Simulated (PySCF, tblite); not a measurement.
# C₄H₁₁BrO₂Si₂: geometry, infrared bands and NMR shifts

Wanted: the infrared bands and NMR shifts of C₄H₁₁BrO₂Si₂ (`CO[Si](Br)(/C=C/[SiH3])OC`), by calculation.

Programs: tblite 0.8.0 and PySCF 2.14.0, with density-fitted response routines of our own. Each step states its level of theory. These are calculated values for one molecule in the gas phase, unless marked as measured. Atoms are numbered from 0 throughout.

**1. The starting structure**

20 atoms, charge 0, multiplicity 1; geometry from: force field or distance geometry start.

Bonds of the start (Å): C0–O1 1.39, O1–Si2 1.73, Si2–Br3 2.25, Si2–C4 1.85, C4–C5 1.34, C5–Si6 1.84, Si2–O7 1.69, O7–C8 1.37, C0–H9 1.10, C0–H10 1.12, C0–H11 1.09, C4–H12 1.09, C5–H13 1.09, Si6–H14 1.47, Si6–H15 1.45, Si6–H16 1.48, C8–H17 1.08, C8–H18 1.13, C8–H19 1.13.

**2. Optimising the geometry with GFN2-xTB**

The job: settings as JSON, then the geometry in Å.

```
{"job": {"kind": "relax", "xc": "GFN2-xTB", "basis": "xTB"}, "charge": 0, "multiplicity": 1}
C     -1.231900    -2.442100    -0.179200
O     -0.992300    -1.711900     0.977100
Si    -0.913500    -0.051200     0.514300
Br    -0.916500     1.331600     2.295000
C      0.717900     0.086200    -0.354900
C      1.789400     0.438200     0.359800
Si     3.445100     0.594800    -0.437100
O     -2.228200     0.206000    -0.518500
C     -2.380800     1.466600    -1.019800
H     -0.806300    -1.963800    -1.070700
H     -2.338900    -2.544600    -0.316000
H     -0.806300    -3.438000    -0.056700
H      0.790500    -0.113100    -1.425600
H      1.659500     0.626600     1.423400
H      4.437100    -0.150200     0.343100
H      3.443000     0.129400    -1.811700
H      3.833800     2.016400    -0.365900
H     -1.496700     1.947200    -1.423400
H     -3.127800     1.394100    -1.863100
H     -2.882300     2.188400    -0.302300
```

Launch:

```console
$ OMP_NUM_THREADS=1 python probes_run.py task.json out
```

One launch serves the whole session: the jobs run in the order shown.

Standard output:

```text
step      E/eV     max force
  0    -813.84206    3.105
  1    -814.16871    1.299
  2    -814.25256    0.771
  3    -814.29804    0.731
  4    -814.33981    0.447
  5    -814.35779    0.415
  6    -814.40275    0.373
  7    -814.42698    0.392
  8    -814.46004    0.372
  9    -814.48585    0.331
 10    -814.50914    0.319
 11    -814.52802    0.394
 12    -814.54779    0.325
 13    -814.56693    0.342
 14    -814.58291    0.307
 15    -814.59680    0.282
 16    -814.61112    0.288
 17    -814.62292    0.227
 18    -814.63067    0.192
 19    -814.63626    0.139
 20    -814.64049    0.169
 21    -814.64353    0.141
 22    -814.64582    0.113
 23    -814.64782    0.123
 24    -814.65012    0.118
 25    -814.65267    0.135
 26    -814.65480    0.114
 27    -814.65629    0.084
 28    -814.65757    0.092
 29    -814.65894    0.113
 30    -814.66025    0.115
 31    -814.66128    0.073
 32    -814.66209    0.072
 33    -814.66299    0.085
 34    -814.66418    0.094
 35    -814.66547    0.084
 36    -814.66659    0.071
 37    -814.66757    0.070
 38    -814.66864    0.086
 39    -814.66990    0.083
 40    -814.67116    0.076
 41    -814.67229    0.076
 42    -814.67346    0.097
 43    -814.67478    0.127
 44    -814.67615    0.106
 45    -814.67731    0.068
 46    -814.67824    0.081
 47    -814.67911    0.085
 48    -814.67992    0.070
 49    -814.68061    0.059
 50    -814.68134    0.078
 51    -814.68237    0.089
 52    -814.68387    0.119
 53    -814.68565    0.098
 54    -814.68726    0.103
 55    -814.68837    0.117
 56    -814.68918    0.121
 57    -814.68995    0.109
 58    -814.69062    0.051
 59    -814.69106    0.056
 60    -814.69141    0.055
 61    -814.69197    0.076
 62    -814.69243    0.057
 63    -814.69278    0.053
 64    -814.69306    0.049
 65    -814.69338    0.050
 66    -814.69373    0.044
 67    -814.69404    0.047
 68    -814.69434    0.055
 69    -814.69477    0.069
 70    -814.69549    0.100
 71    -814.69641    0.092
 72    -814.69717    0.056
 73    -814.69767    0.051
 74    -814.69809    0.072
 75    -814.69854    0.086
 76    -814.69915    0.058
 77    -814.69967    0.051
 78    -814.70002    0.048
 79    -814.70042    0.063
 80    -814.70093    0.063
 81    -814.70137    0.037
 82    -814.70171    0.073
 83    -814.70195    0.054
 84    -814.70228    0.038
 85    -814.70246    0.040
 86    -814.70277    0.044
 87    -814.70305    0.041
 88    -814.70336    0.043
 89    -814.70373    0.048
 90    -814.70424    0.053
 91    -814.70490    0.059
 92    -814.70567    0.067
 93    -814.70643    0.078
 94    -814.70720    0.084
 95    -814.70810    0.116
 96    -814.70907    0.083
 97    -814.71049    0.141
 98    -814.71208    0.131
 99    -814.71381    0.060
100    -814.71446    0.104
101    -814.71550    0.060
102    -814.71641    0.066
103    -814.71739    0.066
104    -814.71786    0.089
105    -814.71863    0.048
106    -814.71905    0.037
107    -814.71934    0.043
108    -814.71954    0.037
109    -814.71979    0.035
110    -814.72002    0.039
111    -814.72021    0.031
112    -814.72036    0.030
113    -814.72047    0.034
114    -814.72060    0.029
115    -814.72075    0.024
116    -814.72097    0.022
117    -814.72107    0.021
118    -814.72117    0.017
119    -814.72124    0.016
120    -814.72133    0.016
121    -814.72139    0.016
122    -814.72144    0.015
123    -814.72148    0.015
124    -814.72155    0.016
125    -814.72161    0.014
126    -814.72166    0.015
127    -814.72169    0.012
128    -814.72172    0.013
129    -814.72174    0.013
130    -814.72177    0.017
131    -814.72179    0.011
132    -814.72181    0.011
133    -814.72183    0.011
134    -814.72187    0.014
135    -814.72193    0.015
136    -814.72199    0.015
137    -814.72204    0.016
138    -814.72209    0.015
139    -814.72215    0.015
140    -814.72220    0.014
141    -814.72225    0.014
142    -814.72229    0.014
143    -814.72234    0.013
144    -814.72241    0.016
145    -814.72247    0.025
146    -814.72253    0.025
147    -814.72258    0.019
148    -814.72262    0.012
149    -814.72266    0.013
150    -814.72269    0.017
151    -814.72275    0.024
152    -814.72283    0.026
153    -814.72294    0.021
154    -814.72304    0.016
155    -814.72310    0.016
156    -814.72313    0.012
157    -814.72315    0.010
```

The steps of the relaxation: (not every step is listed)

| step | energy from step 0 (eV) | largest force (eV/Å) |
| --- | --- | --- |
| 0 | 0.0000 | 3.1052 |
| 1 | -0.3267 | 1.2992 |
| 2 | -0.4105 | 0.7715 |
| 3 | -0.4560 | 0.7312 |
| 4 | -0.4978 | 0.4472 |
| 5 | -0.5157 | 0.4150 |
| 6 | -0.5607 | 0.3734 |
| 7 | -0.5849 | 0.3921 |
| 8 | -0.6180 | 0.3723 |
| 22 | -0.8038 | 0.1127 |
| 36 | -0.8245 | 0.0706 |
| 50 | -0.8393 | 0.0780 |
| 64 | -0.8510 | 0.0491 |
| 78 | -0.8580 | 0.0484 |
| 92 | -0.8636 | 0.0670 |
| 106 | -0.8770 | 0.0373 |
| 120 | -0.8793 | 0.0164 |
| 134 | -0.8798 | 0.0142 |
| 148 | -0.8806 | 0.0117 |
| 152 | -0.8808 | 0.0264 |
| 153 | -0.8809 | 0.0207 |
| 154 | -0.8810 | 0.0159 |
| 155 | -0.8810 | 0.0159 |
| 156 | -0.8811 | 0.0119 |
| 157 | -0.8811 | 0.0095 |

Distances of close pairs at the start and the end, largest changes first:

| bond | before (Å) | after (Å) | change (Å) |
| --- | --- | --- | --- |
| O1–Si2 | 1.726 | 1.610 | -0.116 |
| Si2–O7 | 1.692 | 1.621 | -0.070 |
| Si2–Br3 | 2.255 | 2.198 | -0.057 |
| C8–H19 | 1.135 | 1.093 | -0.042 |
| C8–H18 | 1.129 | 1.090 | -0.039 |
| C5–Si6 | 1.844 | 1.883 | +0.039 |
| O7–C8 | 1.365 | 1.400 | +0.034 |
| Si2–C4 | 1.854 | 1.884 | +0.030 |

The end geometry stands in the next job.

**3. Infrared spectrum with GFN2-xTB**

The job: settings as JSON, then the geometry in Å.

```
{"job": {"kind": "ir", "xc": "GFN2-xTB", "basis": "xTB"}, "charge": 0, "multiplicity": 1}
C     -1.462525    -2.824018    -0.104324
O     -1.293152    -1.721960     0.734240
Si    -0.913782    -0.204167     0.356163
Br    -1.005993     0.747053     2.335124
C      0.805046     0.054449    -0.369783
C      1.825542     0.660879     0.232645
Si     3.550268     0.877879    -0.492213
O     -2.095934     0.387571    -0.582654
C     -2.316706     1.711047    -0.980547
H     -0.505902    -3.118576    -0.542332
H     -2.168033    -2.595410    -0.904370
H     -1.849884    -3.641813     0.502788
H      0.962925    -0.341899    -1.368920
H      1.666858     1.059382     1.230034
H      4.484634     0.051559     0.274399
H      3.544867     0.450909    -1.894752
H      3.913385     2.292255    -0.394418
H     -1.502847     2.061414    -1.619497
H     -3.254721     1.737248    -1.534294
H     -2.389196     2.366876    -0.109413
```

Standard output:

```text
mode    cm-1     km/mol
  1      23.5      0.07
  2      46.3      2.41
  3      55.2      3.18
  4      70.3      4.62
  5      76.1      1.53
  6      86.5      0.61
  7     100.0      0.36
  8     102.4      0.19
  9     111.0      0.98
 10     145.2      1.86
 11     190.8      9.49
 12     221.5      6.45
 13     234.0     20.55
 14     251.5     42.76
 15     304.5      8.27
 16     348.0     39.48
 17     455.2     31.57
 18     517.7     77.96
 19     536.5    119.28
 20     684.9      6.05
 21     719.9     93.81
 22     761.0    238.22
 23     775.3    192.48
 24     784.3    149.02
 25     804.5    223.72
 26     807.6    283.51
 27     829.5    145.17
 28    1031.1     10.31
 29    1134.8     40.95
 30    1136.7     94.18
 31    1139.2      7.86
 32    1143.4     30.00
 33    1159.0    142.99
 34    1175.2    199.30
 35    1193.9     82.16
 36    1314.2      3.08
 37    1415.7      0.08
 38    1420.8      4.60
 39    1477.0      4.49
 40    1480.2      4.44
 41    1481.7      2.98
 42    1483.7      2.65
 43    1640.5      2.57
 44    2244.4    306.90
 45    2262.7    299.51
 46    2268.5    237.43
 47    2957.3      8.96
 48    2957.7     52.00
 49    2966.9     25.10
 50    2980.0     28.59
 51    2994.0     48.82
 52    3004.4     20.87
 53    3006.1     19.81
 54    3011.0     40.14
```

The strongest bands and the atoms that carry them (share of the mass-weighted mode):

| cm⁻¹ | km/mol | atoms |
| --- | --- | --- |
| 761 | 238.2 | H15 33 %, C5 24 %, H16 12 %, H14 12 % |
| 775 | 192.5 | H16 54 %, H14 37 % |
| 804 | 223.7 | Si6 18 %, C5 15 %, H16 14 %, H14 13 % |
| 808 | 283.5 | Si2 32 %, C5 15 %, O7 11 %, C4 10 % |
| 1175 | 199.3 | O1 52 %, C0 27 % |
| 2244 | 306.9 | H15 96 % |
| 2263 | 299.5 | H14 93 % |
| 2268 | 237.4 | H16 94 % |

**4. Nuclear shieldings: PBE0/pcSseg-1**

Settings changed since step 3:

```diff
@@ -1,2 +1,2 @@
-{"job": {"kind": "ir", "xc": "GFN2-xTB", "basis": "xTB"}, "charge": 0, "multiplicity": 1}
+{"job": {"kind": "nmr", "xc": "PBE0", "basis": "pcSseg-1"}, "charge": 0, "multiplicity": 1}
 C     -1.462525    -2.824018    -0.104324
```

Level: GIAO PBE0/pcSseg-1 NMR shielding, non-relativistic, gas phase.

Standard output:

```text
coarse grid: 78432 points
cycle   1  E = -3461.3448568920  dE = -1.770e-01  |g| = 1.120e+00  |ddm| = 4.113e+00
cycle   2  E = -3461.1579652605  dE =  1.869e-01  |g| = 1.399e+00  |ddm| = 1.697e+00
cycle   3  E = -3461.4886019821  dE = -3.306e-01  |g| = 2.528e-01  |ddm| = 1.242e+00
cycle   4  E = -3461.4989875979  dE = -1.039e-02  |g| = 5.917e-02  |ddm| = 2.058e-01
cycle   5  E = -3461.4997498369  dE = -7.622e-04  |g| = 1.630e-02  |ddm| = 6.478e-02
cycle   6  E = -3461.4998160163  dE = -6.618e-05  |g| = 3.222e-03  |ddm| = 1.804e-02
cycle   7  E = -3461.4998176393  dE = -1.623e-06  |g| = 1.839e-03  |ddm| = 4.195e-03
final grid: 163272 points
cycle   8  E = -3461.4998674500  dE =  1.322e-06  |g| = 3.076e-03  |ddm| = 4.132e-03
cycle   9  E = -3461.4998630528  dE =  4.397e-06  |g| = 5.339e-03  |ddm| = 6.444e-03
cycle  10  E = -3461.4998695539  dE = -6.501e-06  |g| = 2.893e-04  |ddm| = 4.111e-03
cycle  11  E = -3461.4998695738  dE = -1.991e-08  |g| = 4.155e-05  |ddm| = 2.416e-04
cycle  12  E = -3461.4998695741  dE = -3.456e-10  |g| = 5.894e-06  |ddm| = 3.620e-05
converged SCF energy = -3461.4998695741

GIAO shielding tensors (ppm)
atom      isotropic    diamagn.    paramagn.     s11        s22        s33       span
  0 C      134.800     243.181    -108.381    108.016    110.182    186.203     78.187
  1 O      291.548     398.616    -107.068    239.698    312.337    322.608     82.910
  2 Si     376.635     882.439    -505.804    361.827    372.561    395.517     33.690
  3 Br    2671.216    3129.156    -457.940   2468.215   2587.291   2958.143    489.929
  4 C       35.781     267.157    -231.377    -80.574     28.222    159.694    240.268
  5 C       26.349     259.284    -232.935    -98.147     -2.055    179.249    277.396
  6 Si     419.942     880.029    -460.087    372.339    423.267    464.221     91.882
  7 O      289.276     399.781    -110.504    215.251    312.169    340.410    125.159
  8 C      134.548     243.505    -108.956    108.676    110.496    184.473     75.797
  9 H       27.894      30.133      -2.239     22.867     25.975     34.841     11.974
 10 H       27.665      28.780      -1.115     22.655     25.784     34.558     11.903
 11 H       27.736      27.163       0.573     22.957     25.157     35.094     12.137
 12 H       24.882      36.222     -11.340     21.583     24.141     28.922      7.339
 13 H       24.285      34.738     -10.453     19.294     21.862     31.699     12.405
 14 H       27.417      28.273      -0.857     24.363     25.617     32.269      7.906
 15 H       27.676      28.884      -1.208     24.373     26.879     31.775      7.402
 16 H       27.439      28.271      -0.832     24.256     25.869     32.192      7.937
 17 H       28.132      30.570      -2.438     23.434     26.346     34.616     11.181
 18 H       27.751      27.279       0.473     23.135     25.130     34.988     11.854
 19 H       27.827      29.135      -1.308     22.684     27.212     33.584     10.901
```

Wall time 3.1 min (1 thread of Intel Xeon at 2.50GHz, shared host); peak memory 1.1 GiB.

Shifts follow as δ = σ(reference) − σ, with reference shieldings (ppm) from runs at the same level and on the same kind of geometry: ¹H TMS 31.72, ¹³C TMS 186.9, ²⁹Si TMS 349.2, ¹⁷O H2O 336.1, ⁷⁹Br HBr 2622. The references are single molecules in the gas phase, so shifts against H2O, NH3, PH3, H3PO4 or CFCl3 are not on the usual liquid scales and can be off by tens of ppm. Atoms listed in one row are averaged.

| atoms | environment | σ (ppm) | δ (ppm) | δ scaled to CDCl3 |
| --- | --- | --- | --- | --- |
| C5 | alkene CH | 26.3 | 160.6 | 154.8 |
| C4 | alkene CH | 35.8 | 151.1 | 145.6 |
| C0, C8 | methyl carbon bonded to O | 134.7 | 52.3 | 49.1 |
| H13 | hydrogen on an alkene CH | 24.28 | 7.43 | 7.11 |
| H12 | hydrogen on an alkene CH | 24.88 | 6.83 | 6.55 |
| H14, H15, H16 | hydrogen on a silicon bonded to C | 27.51 | 4.21 | – |
| H9, H10, H11, H17, H18, H19 | hydrogen on a methyl carbon bonded to O | 27.83 | 3.88 | 3.77 |
| O1, O7 | oxygen bonded to C, Si | 290.4 | 45.7 | – |
| Si2 | silicon bonded to C, Br, 2 O | 376.6 | -27.5 | – |
| Si6 | silicon bonded to C, 3 H | 419.9 | -70.8 | – |
| Br3 | bromine bonded to Si | 2671 | -49 | – |

The scaled column applies a straight-line fit of computed shieldings to shifts measured in CDCl3, with any fitted terms for Cl, Br or S neighbours (root-mean-square error 0.16 ppm for H, 1.9 ppm for C).

Charges from the same density, by scheme (e):

| atoms | Mulliken | IAO | Hirshfeld | ESP fit |
| --- | --- | --- | --- | --- |
| C0, C8 | -0.01 | -0.20 | -0.03 | -0.12 |
| O1, O7 | -0.62 | -0.63 | -0.23 | -0.26 |
| Si2 | 1.30 | 1.36 | 0.45 | 0.32 |
| Br3 | -0.40 | -0.28 | -0.11 | -0.14 |
| C4 | -0.48 | -0.46 | -0.14 | -0.08 |
| C5 | -0.39 | -0.38 | -0.12 | -0.32 |
| Si6 | 0.55 | 0.61 | 0.32 | 0.40 |

Mayer bond orders: C0–O1 0.88, O1–Si2 1.06, Si2–Br3 0.88, Si2–C4 0.83, C4–C5 1.95, C5–Si6 0.89, Si2–O7 1.02, O7–C8 0.89.

The fields below are evaluated on a grid from the run's orbitals.

Frontier orbitals at PBE0/pcSseg-1, with the share of their density that lies nearest to each atom:

| orbital | energy (eV) | lies on |
| --- | --- | --- |
| HOMO | -8.05 | Br3 23 %; O1 20 %; C4, C5 about 15 % each |
| LUMO | -1.06 | C4, C5 about 30 % each; H12, H13 about 6 % each; Si2 7 % |

ELF in a plane through or near 6 of the atoms.

Values, 10 rows by 14 columns:
```
0.00 0.00 0.00 0.00 0.00 0.00 0.00 0.00 0.00 0.00 0.00 0.00 0.00 0.00
0.00 0.00 0.00 0.00 0.00 0.00 0.00 0.00 0.01 0.01 0.00 0.00 0.00 0.00
0.00 0.00 0.00 0.00 0.00 0.00 0.00 0.16 0.61 0.60 0.46 0.00 0.00 0.00
0.00 0.01 0.90 0.74 0.01 0.10 0.01 0.11 0.43 0.32 0.01 0.00 0.00 0.00
0.00 0.27 1.00 0.98 0.39 0.65 0.66 0.26 0.84 0.88 0.31 0.00 0.00 0.00
0.00 0.01 0.31 0.84 0.60 0.62 0.78 0.87 0.11 0.03 0.00 0.00 0.00 0.00
0.00 0.03 0.96 0.97 0.18 0.23 0.42 0.05 0.20 0.52 0.57 0.02 0.00 0.00
0.00 0.00 0.48 0.61 0.01 0.00 0.00 0.04 0.92 0.38 0.74 0.02 0.00 0.00
0.00 0.00 0.00 0.00 0.00 0.00 0.00 0.01 0.45 0.23 0.83 0.00 0.00 0.00
0.00 0.00 0.00 0.00 0.00 0.00 0.00 0.00 0.00 0.00 0.00 0.00 0.00 0.00
```
The map spans 14.1 Å across and 11.1 Å up, centred on the molecule. Atoms in the plane (x, y in Å): C0 (2.3, -2.2), C4 (-0.8, -0.2), Si6 (-3.6, -0.3), O7 (1.9, 1.1), C8 (1.6, 2.4), H16 (-4.4, 0.9).

log10 of the density (e/Å³) in the same plane.

Ten even steps from ' ' (-4.0) to '@' (1.6):
```
                                                        
                                ......                  
                          ....::::--::::..              
                        ..::--==========--..            
          ....          ..--==++******++==::            
      ..::::::::........::--++**##%%**++==::..          
  ..::----====--::::--------==**####**++--::            
  ..::==++**++================++##%%##++==::            
  ..--==**##****++++++****++++**##@@##**==::            
  ..--==++**####******######******##**++--::            
  ..::==++**@@@@****####@@##******++++==--::            
  ..::==++**##****************++++**++++==--..          
  ..::==++****++++====++++++==++++******++==::          
  ..::--==++++==--------------++**##@@##++==::..        
    ..::--------::::::::::::--++**######**==::..        
      ....::::::..        ..--==++******++==::          
                          ..::--==========--..          
                              ..::::::::::..            
                                    ..                  
                                                        
```
The map spans 14.1 Å across and 11.1 Å up, centred on the molecule. Atoms in the plane (x, y in Å): C0 (2.3, -2.2), C4 (-0.8, -0.2), Si6 (-3.6, -0.3), O7 (1.9, 1.1), C8 (1.6, 2.4), H16 (-4.4, 0.9).

On the surface of density 0.002 e/bohr³ the electrostatic potential runs from -1.27 V near O1 to 1.18 V near H12.

**5. What came out**

| quantity | value |
| --- | --- |
| strongest single infrared mode (GFN2-xTB) | 2244 cm⁻¹, 307 km/mol |
| zero-point energy (GFN2-xTB) | 88.0 kcal/mol |
| ¹³C shifts against TMS (PBE0/pcSseg-1, means over atoms taken as alike) | 160.6, 151.1, 52.3 ppm |
| ¹H shifts against TMS (PBE0/pcSseg-1, means over atoms taken as alike) | 7.43, 6.83, 4.21, 3.88 ppm |
| ¹⁷O shifts against H2O (PBE0/pcSseg-1, means over atoms taken as alike) | 45.7 ppm |
| ²⁹Si shifts against TMS (PBE0/pcSseg-1) | -27.5, -70.8 ppm |
| ⁷⁹Br shifts against HBr (PBE0/pcSseg-1) | -49 ppm |
| surface potential, least and greatest | -1.27 V and 1.18 V |

What this shows: The optimisation took 157 steps and gained 0.881 eV; among the close pairs (by a distance rule), O1–Si2 changed most, from 1.726 to 1.610 Å. All 54 modes are real, so the xTB geometry is a minimum. The strongest single mode, at 2244 cm⁻¹, moves mainly H15. Unscaled tight-binding wavenumbers are off by several per cent, some by more. Its intensities can rank the bands wrongly. At PBE0/pcSseg-1: The largest span, 490 ppm, is at Br3, where the paramagnetic term is -458 ppm. At PBE0/pcSseg-1, counted by nearest atom on the grid, the HOMO lies on Br3 23 %; O1 20 %, the LUMO on C4, C5 about 30 % each; H12, H13 about 6 % each. Spin-orbit coupling is left out, which matters for shieldings and couplings at and beside the heavy atoms.
